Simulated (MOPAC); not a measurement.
# How the settings of MOPAC move a run on BeGeP2

Simulated with MOPAC 23.2.5. This is a test of settings. The cell was built from a prototype and was relaxed with r2SCAN in plane waves (unnamed code). It may be hypothetical. All runs are without spin polarisation.

It is trigonal, R3m (No. 160); a = 3.676 Å, c = 17.946 Å in the conventional setting, 17.50 Å³ an atom. Around Be lie 4 P at 2.17–2.22 Å; around Ge lie 4 P at 2.26–2.36 Å; around P lie 3 Be at 2.17 Å and 1 Ge at 2.26 Å; around P lie 1 Be at 2.22 Å and 3 Ge at 2.36 Å.

The base run uses PM7 on a cluster of 108 atoms.

```
PM7 1SCF GRADIENTS AUX(PRECISION=6) THREADS=1
crystal as a cluster of 3x3x1 conventional cells

Be 3.676103 1 2.122399 1 -5.850978 1
Ge 1.838052 1 1.061200 1 -3.122351 1
P 1.838052 1 1.061200 1 -5.386838 1
P 1.838052 1 1.061200 1 -14.053576 1
Be 1.838052 1 5.305998 1 -5.850978 1
Ge 0.000000 1 4.244798 1 -3.122351 1
P 0.000000 1 4.244798 1 -5.386838 1
P -0.000000 1 4.244798 1 -14.053576 1
Be 1.838052 1 3.183599 1 -17.814660 1
Ge -0.000000 1 2.122399 1 -15.086032 1
P 0.000000 1 2.122399 1 -17.350519 1
P -0.000000 1 2.122399 1 -8.071735 1
Be 1.838052 1 1.061200 1 -11.832819 1
Ge -0.000000 1 0.000000 1 -9.104191 1
P -0.000000 1 0.000000 1 -11.368678 1
P 0.000000 1 0.000000 1 -2.089895 1
Be -0.000000 1 8.489597 1 -5.850978 1
Ge -1.838052 1 7.428397 1 -3.122351 1
P -1.838052 1 7.428397 1 -5.386838 1
P -1.838052 1 7.428397 1 -14.053576 1
Be 0.000000 1 6.367198 1 -17.814660 1
Ge -1.838052 1 5.305998 1 -15.086032 1
[... 72 lines left out ...]
P 5.514155 1 5.305998 1 -17.350519 1
P 5.514155 1 5.305998 1 -8.071735 1
Be 7.352206 1 4.244798 1 -11.832819 1
Ge 5.514155 1 3.183599 1 -9.104191 1
P 5.514155 1 3.183599 1 -11.368678 1
P 5.514155 1 3.183599 1 -2.089895 1
Be 0.000000 1 0.000000 1 -17.814660 1
Ge 3.676103 1 8.489597 1 -15.086032 1
P 3.676103 1 8.489597 1 -17.350519 1
P 3.676103 1 8.489597 1 -8.071735 1
Be 5.514155 1 7.428397 1 -11.832819 1
Ge 3.676103 1 6.367198 1 -9.104191 1
P 3.676103 1 6.367198 1 -11.368678 1
P 3.676103 1 6.367198 1 -2.089895 1
Tv -5.514155 1 9.550796 1 0.000000 1
Tv 11.028310 1 0.000000 1 0.000000 1
Tv 0.000000 1 0.000000 1 -17.945522 1
```

Command: `mopac run.mop`. It took 51 s on 1 thread of Arm Neoverse V2, on a shared host, peak memory 0.12 GiB.

It converged with a gap of 2.99 eV. MOPAC's gap is a Hartree-Fock orbital gap, usually far wider than a measured one, and its energy is the heat of formation.

Each further run moved one setting: CUTOFP (reach of the lattice sums in Å); method (Hamiltonian); cluster (size of the cluster in conventional cells). Changes are from the base run, which isn't itself converged in every setting; energies of another Hamiltonian, functional, basis or charge aren't compared.

| setting | how it ended | gap change (eV) | energy change (meV/atom) | time (s) |
| --- | --- | --- | --- | --- |
| CUTOFP = 10 | converged | 0.09 | -6.4 | 42 |
| method = MNDO | converged | 1.24 | – | 9.1 |
| method = MNDOD | refused | – | – | 0.04 |
| method = RM1 | refused | – | – | 0.04 |
| method = PM8 (poor on purpose) | refused | – | – | 0.04 |
| cluster = 1x1x1 (poor on purpose) | refused | – | – | 0.04 |

With method = MNDOD nothing was computed: the Hamiltonian has no parameters for an element here. With method = RM1 nothing was computed: the Hamiltonian has no parameters for an element here. With method = PM8 nothing was computed: the Hamiltonian has no parameters for an element here. With cluster = 1x1x1 nothing was computed: the program stopped at its input check.

The end of the log, shortened, for method = MNDOD:

```
 Be: (MNDO): M.J.S. DEWAR, H.S. RZEPA, J. AM. CHEM. SOC., 100, 777, (1978)
  P: (MNDO/d): W.THIEL AND A.A.VOITYUK, J. PHYS. CHEM., 100, 616 (1996)
 DATA ARE NOT AVAILABLE FOR ELEMENT NO. 32
          SOME ELEMENTS HAVE BEEN SPECIFIED FOR WHICH
          NO PARAMETERS ARE AVAILABLE.  CALCULATION STOPPED.
          Parameters for some elements are missing
           Empirical Formula: Be27 Ge27 P54  =   108 atoms
 *     Error and normal termination messages reported in this calculation     *
 * Parameters for some elements are missing                                   *
 * JOB ENDED NORMALLY                                                         *
 TOTAL JOB TIME:             0.01 SECONDS
 == MOPAC DONE ==
```

Spin-orbit coupling is left out.
